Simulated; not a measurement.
# TaB2Mo2: a trial structure relaxed, part 2 of 2

Where does TaB2Mo2 go from the start given, BaMn2P2 type (I4/mmm, No. 139)?

DFT PBE, scalar-relativistic, plane waves, PAW.

### 4 The relaxation

Contents of input.yaml:

```yaml
crystal:
  lattice:
    - [-1.7761544253, 1.7761544253, 4.9123926495]
    - [1.7761544253, -1.7761544253, 4.9123926495]
    - [1.7761544253, 1.7761544253, -4.9123926495]
  atoms:
    - { symbol: Ta, position: [0.0, 0.0, 0.0] }
    - { symbol: B, position: [0.4143536305, 0.4143536305, 0.0] }
    - { symbol: B, position: [0.5856463695, 0.5856463695, 0.0] }
    - { symbol: Mo, position: [0.75, 0.25, 0.5] }
    - { symbol: Mo, position: [0.25, 0.75, 0.5] }
basis:
  ecutwfc: 420
kpoints:
  mp_grid: { grid: [14, 14, 14] }
hamiltonian:
  xc: pbe
scf:
  occupations: { method: gaussian, width: 0.1 }
output:
  forces: true
  stress: true
  eigenvalues: true
relax:
  adjacent_minimum: "off"
  f_tol: 0.01
  max_steps: 80
  cell: { stress_tol: 0.05 }
```

The run is started by

```sh
dft run input.yaml --threads 1 --pin off --max-ram 2560MiB --backend cpu --events-out ev --progress --plain --runs-dir out
```

Output:

```text
Warning: RAYON_NUM_THREADS=1 ignored (pool sized by the plan → 1); use --threads N
basis.fft_grid_basis auto: the FFT boxes are laid along the combinations [[1, 0, 1], [0, 1, 1], [0, 0, 1]] of the cell's own vectors, 3.552, 3.552 and 5.517 Å long. The dense box has 24×24×40 points. Along the cell's own vectors, as sized, it would have 40×40×40, 2.78 times as many. Of the 16 symmetry operations that the crystal satisfies within crystal.symmetry.tolerance (time reversal apart; of a slab, those that keep its plane) the dense box along the cell's own vectors carries 16, and the one as laid loses 12 of those. basis.fft_grid_basis: typed keeps the cell's own vectors: state it where this run's energies or levels are differenced outside the engine with another run's, or held beside a run that keeps those vectors.
Engine: dft, x86_64-unknown-linux-gnu
Pseudopotentials: kind: paw
Pseudopotential: Ta, paw, valence charge 13, recommended cutoff 420 eV (normal), Ta.paw
Pseudopotential: B, paw, valence charge 3, recommended cutoff 420 eV (normal), B.paw
Pseudopotential: Mo, paw, valence charge 14, recommended cutoff 420 eV (normal), Mo.paw
Functional definition: PBE
  parameter kappa = 0.804
  parameter beta = 0.06672455060314922
  exchange = pbe_x(kappa = kappa, mu = beta*pi^2/3)
  correlation = pbe_c(beta = beta)
Crystal: 5 atoms, lattice volume = 61.989 Å³
Basis set: ecut = 420 eV, 1201 PW (Γ), FFT grids on a1+a3, a2+a3, a3, exchange–correlation on 48×48×80 points (8 copies of the dense FFT grid, shifted against one another)
Bands: 29, of which v1, the nominal top of the filled ones, is band 24 counted from 1 (23 counted from 0)
Symmetry: 16 space group operations
Space group: I4/mmm (ITA 139), of the structure as read, at distance tolerance 4.0e-5 Å
k-points: 244 of 2744
Non-local potential: Ta, projectors of the file, l = 0: 3, l = 1: 2, l = 2: 2, l = 3: 1
Non-local potential: B, projectors of the file, l = 0: 2, l = 1: 2, l = 2: 1
Non-local potential: Mo, projectors of the file, l = 0: 3, l = 1: 2, l = 2: 2, l = 3: 1
PAW form: soft (Blöchl's): semilocal exchange-correlation on the pseudo side does not see the compensation charge
PAW one-centre angular grid: Ta, 590 points (default); XC on 64 Gauss nodes
PAW one-centre angular grid: B, 110 points (default); XC on 64 Gauss nodes
PAW one-centre angular grid: Mo, 590 points (default); XC on 64 Gauss nodes
Initial density: superposition of atomic densities (neutral atoms: chi_scale 0, normalization atom), corrected by the library's trained network
Initial wavefunctions: pseudopotential atomic-orbital guess
Functional: x = pbe(κ = 0.804, μ = 0.2195149727645171), c = pbe(β = 0.06672455060314922)
SCF iter   1: F=—  HF=-20156.917814 eV  |F-HF|=—  |Δ(HF+E_count)|=         —  Δρ=8.98e-3  dr2=5.79e-2  ethr=1.77e-3  ⟨swp⟩=5.1  Hψ=29549  notcnv=0
preconditioner: auto → Kerker (q_TF=auto, 2.605 Å⁻¹)  [metal: Δε(μ)=0.010 eV  Ē_g=5.792 eV  σ=0.100 eV  W_gap=0.06  n_scr=16 (ndim 8)  ℏωp=22.6 eV  f_vac=0.000  D(μ)=2.13/eV (n_scr^D=10)]
SCF iter   2: F=—  HF=-20156.910387 eV  |F-HF|=—  |Δ(HF+E_count)|=   7.43e-3  Δρ=5.18e-3  dr2=2.09e-2  ethr=1.23e-4  ⟨swp⟩=1.0  Hψ=9028  notcnv=0
SCF iter   3: F=—  HF=-20156.906014 eV  |F-HF|=—  |Δ(HF+E_count)|=   4.37e-3  Δρ=6.27e-4  dr2=5.86e-4  ethr=4.44e-5  ⟨swp⟩=2.1  Hψ=8617  notcnv=0
SCF iter   4: F=—  HF=-20156.905846 eV  |F-HF|=—  |Δ(HF+E_count)|=   1.69e-4  Δρ=1.91e-4  dr2=1.78e-5  ethr=1.25e-6  ⟨swp⟩=2.0  Hψ=9169  notcnv=0
SCF iter   5: F=—  HF=-20156.905844 eV  |F-HF|=—  |Δ(HF+E_count)|=   1.74e-6  Δρ=2.64e-5  dr2=4.34e-7  ethr=3.78e-8  ⟨swp⟩=2.0  Hψ=9531  notcnv=0
SCF iter   6: F=-20156.905844 eV  HF=-20156.905844 eV  |F-HF|=1.50e-9  |Δ(HF+E_count)|=   1.19e-8  Δρ=5.20e-6  dr2=1.09e-8  ethr=2.13e-10  ⟨swp⟩=7.1  Hψ=27065  notcnv=0
SCF 1 converged in 6 iterations: F = -20156.905844 eV  dr2 = 1.09e-8
relax step   1: F+E_penalty+E_count = -20156.90584389 eV  Δ(F+E_penalty+E_count) = +0.000e0 eV  max|allowed force component| = 5.273e-2 eV/Å  Δτ_max = 0.0000 Å  P = -0.053 GPa  Ω = 61.989 Å³  (6 SCF iters, dr2 threshold 1.00e-7 eV, accepted)
Crystal: 5 atoms, lattice volume = 61.945 Å³
Initial density: handed on by an earlier stage of this run
Initial wavefunctions: those handed on with the density
iter 1 solved again at ethr=1.02e-7 eV; its pass at ethr=3.10e-3 eV (dr2=4.80e-5 eV) is discarded
SCF iter   1: F=—  HF=-20156.905981 eV  |F-HF|=—  |Δ(HF+E_count)|=         —  Δρ=2.82e-4  dr2=5.13e-5  ethr=1.02e-7  ⟨swp⟩=2.9  Hψ=37867  notcnv=0
preconditioner: auto → Kerker (q_TF=auto, 2.606 Å⁻¹)  [metal: Δε(μ)=0.014 eV  Ē_g=5.812 eV  σ=0.100 eV  W_gap=0.08  n_scr=16 (ndim 8)  ℏωp=22.6 eV  f_vac=0.000  D(μ)=2.25/eV (n_scr^D=14)]
SCF iter   2: F=—  HF=-20156.905971 eV  |F-HF|=—  |Δ(HF+E_count)|=   9.49e-6  Δρ=1.65e-4  dr2=1.87e-5  ethr=1.02e-7  ⟨swp⟩=1.0  Hψ=7077  notcnv=0
SCF iter   3: F=—  HF=-20156.905965 eV  |F-HF|=—  |Δ(HF+E_count)|=   6.83e-6  Δρ=2.19e-5  dr2=4.54e-7  ethr=3.98e-8  ⟨swp⟩=2.0  Hψ=9621  notcnv=0
iter 4 did not close the SCF: its close was put off for the readings that it lacked (scf_convergence_deferred on its scf_iter line)
SCF iter   4: F=-20156.905964 eV  HF=-20156.905964 eV  |F-HF|=1.83e-8  |Δ(HF+E_count)|=   1.26e-7  Δρ=6.03e-6  dr2=3.01e-8  ethr=9.66e-10  ⟨swp⟩=2.0  Hψ=9705  notcnv=0
iter 5 did not close the SCF: its close was put off for the readings that it lacked (scf_convergence_deferred on its scf_iter line)
SCF iter   5: F=-20156.905964 eV  HF=-20156.905964 eV  |F-HF|=5.75e-10  |Δ(HF+E_count)|=   4.88e-9  Δρ=9.61e-7  dr2=9.38e-10  ethr=6.40e-11  ⟨swp⟩=2.0  Hψ=9399  notcnv=0
SCF iter   6: F=-20156.905964 eV  HF=-20156.905964 eV  |F-HF|=3.64e-12  |Δ(HF+E_count)|=  1.75e-10  Δρ=2.15e-7  dr2=2.68e-11  ethr=2.00e-12  ⟨swp⟩=1.6  Hψ=18636  notcnv=0
SCF 2 converged in 6 iterations: F = -20156.905964 eV  dr2 = 2.68e-11
relax step   2: F+E_penalty+E_count = -20156.90596438 eV  Δ(F+E_penalty+E_count) = -1.205e-4 eV  max|allowed force component| = 2.195e-2 eV/Å  Δτ_max = 0.0018 Å  P = +0.141 GPa  Ω = 61.945 Å³  energy of the carried Pulay correction = +3.333e-5 eV  (6 SCF iters, dr2 threshold 1.74e-7 eV, accepted)
Crystal: 5 atoms, lattice volume = 62.025 Å³
iter 1 solved again at ethr=1.34e-6 eV; its pass at ethr=3.10e-3 eV (dr2=6.30e-4 eV) is discarded
SCF iter   1: F=—  HF=-20156.905925 eV  |F-HF|=—  |Δ(HF+E_count)|=         —  Δρ=7.13e-4  dr2=6.40e-4  ethr=1.34e-6  ⟨swp⟩=2.5  Hψ=35557  notcnv=0
preconditioner: auto → Kerker (q_TF=auto, 2.605 Å⁻¹)  [metal: Δε(μ)=0.015 eV  Ē_g=5.804 eV  σ=0.100 eV  W_gap=0.09  n_scr=16 (ndim 8)  ℏωp=22.6 eV  f_vac=0.000  D(μ)=2.25/eV (n_scr^D=16)]
SCF iter   2: F=—  HF=-20156.905831 eV  |F-HF|=—  |Δ(HF+E_count)|=   9.48e-5  Δρ=3.77e-4  dr2=1.80e-4  ethr=1.34e-6  ⟨swp⟩=1.2  Hψ=7148  notcnv=0
SCF iter   3: F=—  HF=-20156.905783 eV  |F-HF|=—  |Δ(HF+E_count)|=   4.75e-5  Δρ=5.27e-5  dr2=5.27e-6  ethr=3.83e-7  ⟨swp⟩=2.0  Hψ=9280  notcnv=0
iter 4 did not close the SCF: its close was put off for the readings that it lacked (scf_convergence_deferred on its scf_iter line)
SCF iter   4: F=-20156.905782 eV  HF=-20156.905782 eV  |F-HF|=6.39e-8  |Δ(HF+E_count)|=   1.40e-6  Δρ=1.42e-5  dr2=1.24e-7  ethr=1.12e-8  ⟨swp⟩=2.0  Hψ=9291  notcnv=0
iter 5 did not close the SCF: its close was put off for the readings that it lacked (scf_convergence_deferred on its scf_iter line)
SCF iter   5: F=-20156.905782 eV  HF=-20156.905782 eV  |F-HF|=2.37e-9  |Δ(HF+E_count)|=   2.72e-8  Δρ=2.13e-6  dr2=3.90e-9  ethr=2.63e-10  ⟨swp⟩=2.0  Hψ=9708  notcnv=0
SCF iter   6: F=-20156.905782 eV  HF=-20156.905782 eV  |F-HF|=3.13e-10  |Δ(HF+E_count)|=   1.07e-9  Δρ=5.11e-7  dr2=4.04e-10  ethr=8.30e-12  ⟨swp⟩=1.1  Hψ=20196  notcnv=0
SCF 3 converged in 6 iterations: F = -20156.905782 eV  dr2 = 4.04e-10
relax step   3: F+E_penalty+E_count = -20156.90578172 eV  Δ(F+E_penalty+E_count) = +1.827e-4 eV  max|allowed force component| = 6.374e-2 eV/Å  Δτ_max = 0.0024 Å  P = -0.205 GPa  Ω = 62.025 Å³  energy of the carried Pulay correction = -2.748e-5 eV  (6 SCF iters, dr2 threshold 3.33e-7 eV, rejected (line search))
Crystal: 5 atoms, lattice volume = 61.975 Å³
iter 1 solved again at ethr=6.75e-7 eV; its pass at ethr=3.10e-3 eV (dr2=3.17e-4 eV) is discarded
SCF iter   1: F=—  HF=-20156.906071 eV  |F-HF|=—  |Δ(HF+E_count)|=         —  Δρ=5.00e-4  dr2=3.18e-4  ethr=6.75e-7  ⟨swp⟩=1.2  Hψ=30740  notcnv=0
preconditioner: auto → Kerker (q_TF=auto, 2.605 Å⁻¹)  [metal: Δε(μ)=0.016 eV  Ē_g=5.811 eV  σ=0.100 eV  W_gap=0.09  n_scr=16 (ndim 8)  ℏωp=22.6 eV  f_vac=0.000  D(μ)=2.24/eV (n_scr^D=14)]
SCF iter   2: F=—  HF=-20156.906026 eV  |F-HF|=—  |Δ(HF+E_count)|=   4.50e-5  Δρ=2.78e-4  dr2=1.00e-4  ethr=6.75e-7  ⟨swp⟩=1.1  Hψ=7098  notcnv=0
SCF iter   3: F=—  HF=-20156.906001 eV  |F-HF|=—  |Δ(HF+E_count)|=   2.52e-5  Δρ=2.70e-5  dr2=9.37e-7  ethr=2.14e-7  ⟨swp⟩=2.0  Hψ=9585  notcnv=0
SCF iter   4: F=—  HF=-20156.906000 eV  |F-HF|=—  |Δ(HF+E_count)|=   1.24e-6  Δρ=6.81e-6  dr2=3.35e-8  ethr=1.99e-9  ⟨swp⟩=2.0  Hψ=9762  notcnv=0
SCF iter   5: F=—  HF=-20156.906000 eV  |F-HF|=—  |Δ(HF+E_count)|=   7.21e-9  Δρ=1.32e-6  dr2=1.90e-9  ethr=7.12e-11  ⟨swp⟩=2.3  Hψ=10002  notcnv=0
SCF iter   6: F=—  HF=-20156.906000 eV  |F-HF|=—  |Δ(HF+E_count)|=  4.33e-10  Δρ=2.73e-7  dr2=5.92e-11  ethr=4.05e-12  ⟨swp⟩=2.2  Hψ=9806  notcnv=0
SCF iter   7: F=-20156.906000 eV  HF=-20156.906000 eV  |F-HF|=0.00e0  |Δ(HF+E_count)|=  1.46e-11  Δρ=6.39e-8  dr2=2.34e-12  ethr=1.00e-12  ⟨swp⟩=4.0  Hψ=22362  notcnv=0
SCF 4 converged in 7 iterations: F = -20156.906000 eV  dr2 = 2.34e-12
relax step   4: F+E_penalty+E_count = -20156.90599958 eV  Δ(F+E_penalty+E_count) = -3.519e-5 eV  max|allowed force component| = 1.909e-4 eV/Å  Δτ_max = 0.0005 Å  P = +0.011 GPa  Ω = 61.975 Å³  energy of the carried Pulay correction = +1.073e-5 eV  (7 SCF iters, accepted)
Initial wavefunctions: pseudopotential atomic-orbital guess (no wavefunctions were taken with the density)
iter 1 solved again at ethr=6.87e-9 eV; its pass at ethr=3.10e-3 eV (dr2=3.23e-6 eV) is discarded
SCF iter   1: F=—  HF=-20156.905991 eV  |F-HF|=—  |Δ(HF+E_count)|=         —  Δρ=2.25e-6  dr2=3.84e-10  ethr=6.87e-9  ⟨swp⟩=3.8  Hψ=52240  notcnv=0
preconditioner: auto → Kerker (q_TF=auto, 2.605 Å⁻¹)  [metal: Δε(μ)=0.016 eV  Ē_g=5.810 eV  σ=0.100 eV  W_gap=0.09  n_scr=16 (ndim 8)  ℏωp=22.6 eV  f_vac=0.000  D(μ)=2.24/eV (n_scr^D=14)]
SCF iter   2: F=—  HF=-20156.905993 eV  |F-HF|=—  |Δ(HF+E_count)|=   1.64e-6  Δρ=1.18e-6  dr2=1.02e-10  ethr=1.00e-12  ⟨swp⟩=3.0  Hψ=14628  notcnv=0
iter 3 did not close the SCF: its close was put off for the readings that it lacked (scf_convergence_deferred on its scf_iter line)
SCF iter   3: F=-20156.905993 eV  HF=-20156.905993 eV  |F-HF|=7.28e-12  |Δ(HF+E_count)|=  2.58e-10  Δρ=1.97e-7  dr2=3.98e-12  ethr=1.00e-12  ⟨swp⟩=1.0  Hψ=7076  notcnv=0
iter 4 did not close the SCF: its close was put off for the readings that it lacked (scf_convergence_deferred on its scf_iter line)
SCF iter   4: F=-20156.905993 eV  HF=-20156.905993 eV  |F-HF|=0.00e0  |Δ(HF+E_count)|=  1.46e-11  Δρ=4.12e-8  dr2=4.87e-13  ethr=1.00e-12  ⟨swp⟩=1.0  Hψ=7076  notcnv=0
iter 5 did not close the SCF: its close was put off for the readings that it lacked (scf_convergence_deferred on its scf_iter line)
SCF iter   5: F=-20156.905993 eV  HF=-20156.905993 eV  |F-HF|=3.64e-12  |Δ(HF+E_count)|=  3.64e-12  Δρ=9.55e-9  dr2=5.04e-14  ethr=1.00e-12  ⟨swp⟩=1.0  Hψ=7076  notcnv=0
iter 6 did not close the SCF: its close was put off for the readings that it lacked (scf_convergence_deferred on its scf_iter line)
SCF iter   6: F=-20156.905993 eV  HF=-20156.905993 eV  |F-HF|=7.28e-12  |Δ(HF+E_count)|=  3.64e-12  Δρ=2.81e-9  dr2=3.60e-15  ethr=1.00e-12  ⟨swp⟩=1.0  Hψ=7076  notcnv=0
SCF iter   7: F=-20156.905993 eV  HF=-20156.905993 eV  |F-HF|=0.00e0  |Δ(HF+E_count)|=  3.64e-12  Δρ=5.19e-10  dr2=1.51e-16  ethr=1.00e-12  ⟨swp⟩=1.1  Hψ=15368  notcnv=0
SCF 5 converged in 7 iterations: F = -20156.905993 eV  dr2 = 1.51e-16
relax step   5: F+E_penalty+E_count = -20156.90599304 eV  Δ(F+E_penalty+E_count) = +6.537e-6 eV  max|allowed force component| = 2.013e-4 eV/Å  Δτ_max = 0.0000 Å  P = +0.011 GPa  Ω = 61.975 Å³  stress off target by 3.26e-2 GPa  SCF on the basis re-selected at this cell (its energy is not comparable with the rows above)  (7 SCF iters)
basis re-selected at this cell: Δ(F+E_penalty+E_count) = +6.537e-6 eV, ΔP = -0.000 GPa vs the last step (what re-selecting the basis moved, of the pressure what is left beyond the Pulay correction that the steps carried, after the strain that the cell walked since its last selection, with what the two solves' SCF thresholds leave and, on support functions, any second-order correction that the steps lacked; it is no measure of the basis error at this ecutwfc). This SCF's stress stands 3.26e-2 GPa from its target on what of the cell is left free (relax.cell.stress_tol is 5.00e-2 GPa) and its largest allowed force component is 2.01e-4 eV/Å (relax.f_tol is 1.00e-2 eV/Å): within both
SCF converged after 7 iterations
Free energy (F): -20156.905993 eV
Harris-Foulkes:  -20156.905993 eV  (|F-HF|=0.00e0)
Internal energy: -20156.894778 eV  (E = F + TS)
E sigma→0 (E₀):  -20156.900385 eV
Entropy (-TS):   -0.011215 eV (-2.243 meV/atom)
Fermi energy:    19.109287 eV
--- Per-component energies (eV) ---
  E_band       = -222.664303
  E_kinetic    = 1347.315876
  E_local      = -2562.242154  (includes V_loc(G=0)·N_el)
  E_nonlocal   = 322.957405
  E_hartree    = 908.317376
  E_xc         = -651.035516
  E_vxc        = -740.292210  (∫ρ·V_xc dr)
  E_paw        = -14956.741597  (= ΣΔE_a)
  E_vpaw       = -407.038209  (= ΣTr[D̂ρ^β])
  E_aug_tail   = 0.000236  (compensation charges beyond the density's cutoff)
  E_ewald      = -4565.466403
  E_smearing   = -0.011215  (= −TS)
  E_closure    = 0.000000  (closes the sum)
  Σ components = -20156.905993   (vs F -20156.905993, Δ=0.00e0)
--- Forces (eV/Å), atoms counted from 1 ---
  atom   1  Ta     0.00000000     0.00000000    -0.00000000
  atom   2  B      0.00000000     0.00000000    -0.00020127
  atom   3  B      0.00000000     0.00000000     0.00020127
  atom   4  Mo    -0.00000000     0.00000000     0.00000000
  atom   5  Mo    -0.00000000    -0.00000000     0.00000000
  max |Σ_I F_I| component: 3.47e-18 eV/Å
--- Stress (GPa, compression-positive) ---
       -0.000378       0.000000       0.000000
        0.000000      -0.000378       0.000000
        0.000000      -0.000000       0.032594
  P = ⅓ Tr σ = 0.0106 GPa (0.106 kbar)
--- Band table (eV; the first three rows and the last of 244) ---
  k-point 0: bands = ["-49.6895", "-42.4658", "-41.9053", "-17.2088", "-17.2088", "-16.7216", "-16.1437", "-16.1437", "-16.0070", "-15.8653", "-15.5515", "-15.5515", "7.4899", "11.3978", "12.2830", "14.1402", "14.5113", "14.5113", "15.4673", "16.7295", "16.8876", "18.0114", "18.0114", "19.5607", "19.9707", "19.9707", "20.1125", "20.1961", "21.1875"]
  k-point 1: bands = ["-49.6892", "-42.4520", "-41.9192", "-17.2263", "-17.1246", "-16.7033", "-16.1644", "-16.1488", "-16.0022", "-15.8681", "-15.6575", "-15.5426", "7.6181", "11.5118", "12.4496", "14.1130", "14.4054", "14.5636", "15.3705", "16.8431", "16.9850", "17.5437", "18.1896", "19.2339", "19.7351", "19.8906", "20.0581", "20.3795", "21.3104"]
  k-point 2: bands = ["-49.6885", "-42.4132", "-41.9581", "-17.2745", "-16.8853", "-16.6513", "-16.2156", "-16.1655", "-15.9956", "-15.9455", "-15.8774", "-15.5176", "7.9773", "11.8135", "12.8475", "13.5436", "14.6974", "14.8316", "15.2089", "16.7244", "16.9594", "17.3082", "18.2896", "18.3580", "19.4166", "20.1566", "20.2325", "20.8759", "21.4893"]
  k-point 243: bands = ["-49.6894", "-42.4662", "-41.9053", "-17.2190", "-17.2190", "-16.5234", "-16.1272", "-16.1272", "-16.0812", "-16.0054", "-15.5560", "-15.5560", "8.2008", "10.7268", "11.9019", "14.1848", "14.3738", "14.3738", "15.1597", "15.8408", "16.6320", "17.3664", "17.3664", "20.0000", "21.1404", "21.1404", "21.6787", "21.6787", "21.9946"]
--- Relaxed structure (4 steps of the walk, 3 accepted, 1 SCFs on fresh bases) ---
  F+E_penalty+E_count = -20156.90599304 eV   max|allowed force component| = 2.013e-4 eV/Å   (the final SCF, on the basis selected at the relaxed cell)
  cell:  # Å, volume = 61.9749 Å³
    - [-1.7767222281746788, 1.7767222281746788, 4.908137500259648]
    - [1.7767222281746788, -1.7767222281746788, 4.908137500259648]
    - [1.7767222281746788, 1.7767222281746788, -4.908137500259648]
  atoms:
    - { symbol: Ta, position: [2.207075553286359e-21, 2.207075553286413e-21, 5.813955490587169e-35] }
    - { symbol: B, position: [0.41412789983851395, 0.41412789983851395, 8.666191455807733e-35] }
    - { symbol: B, position: [0.585872100161486, 0.585872100161486, 7.88956303779611e-35] }
    - { symbol: Mo, position: [0.7500000000000001, 0.24999999999999994, 0.5000000000000001] }
    - { symbol: Mo, position: [0.24999999999999994, 0.7500000000000001, 0.5000000000000001] }
```

Run time: 39 s. Hardware: 1 thread of AMD EPYC 9R45 (Zen 5), shared host; peak memory 0.65 GiB.

Relaxation path:

```
step  energy from step 1 (eV/cell)  largest force component (eV/Å)  pressure (GPa)  volume (Å³)
   1                        0.0000                          0.0527           -0.05        61.99
   2                       -0.0001                          0.0220            0.14        61.95
   3                        0.0001                          0.0637           -0.21        62.03
   4                       -0.0002                          0.0002            0.01        61.97
   5                       -0.0001                          0.0002            0.01        61.97
```

Step 1 is the start. Step 5 repeats the geometry before it on a plane-wave basis chosen anew for that cell, so its energy need not be comparable with the rows above. Step 3 was tried and not accepted.

Lengths and angles in the start's conventional setting:

|  | before | after | change |
| --- | --- | --- | --- |
| a (Å) | 3.552 | 3.553 | 0.0 % |
| b (Å) | 3.552 | 3.553 | 0.0 % |
| c (Å) | 9.825 | 9.816 | -0.1 % |
| volume (Å³/atom) | 12.40 | 12.39 | 0.0 % |
| shortest distance (Å) | 1.683 | 1.686 | +0.2 % |
| space group (0.01 Å) | I4/mmm | I4/mmm | same |

The run keeps the 16 symmetry operations of the start, so it could not have lowered the symmetry.

### 5 Results

This closing draws on all 2 parts. Changes of volume or cell count from the first structure of part 1.

Formation energies count from the elements, computed with the same settings in runs not shown here.

```
                          quantity                                                                      value
               cell (conventional)  a = 3.553 Å, b = 3.553 Å, c = 9.816 Å, α = 90.00°, β = 90.00°, γ = 90.00°
                       space group                                                           I4/mmm (No. 139)
                            volume                                                              12.39 Å³/atom
                   gap on the mesh                                                               none (metal)
formation energy from the elements                                                             -0.155 eV/atom
```

In words: The space group stayed I4/mmm, and from the first guess the volume went from 12.17 to 12.39 Å³/atom. With -0.15 eV/atom it lies under the elements, which doesn't yet make it stable against other compounds of them. The runs treat Ta without spin-orbit coupling.
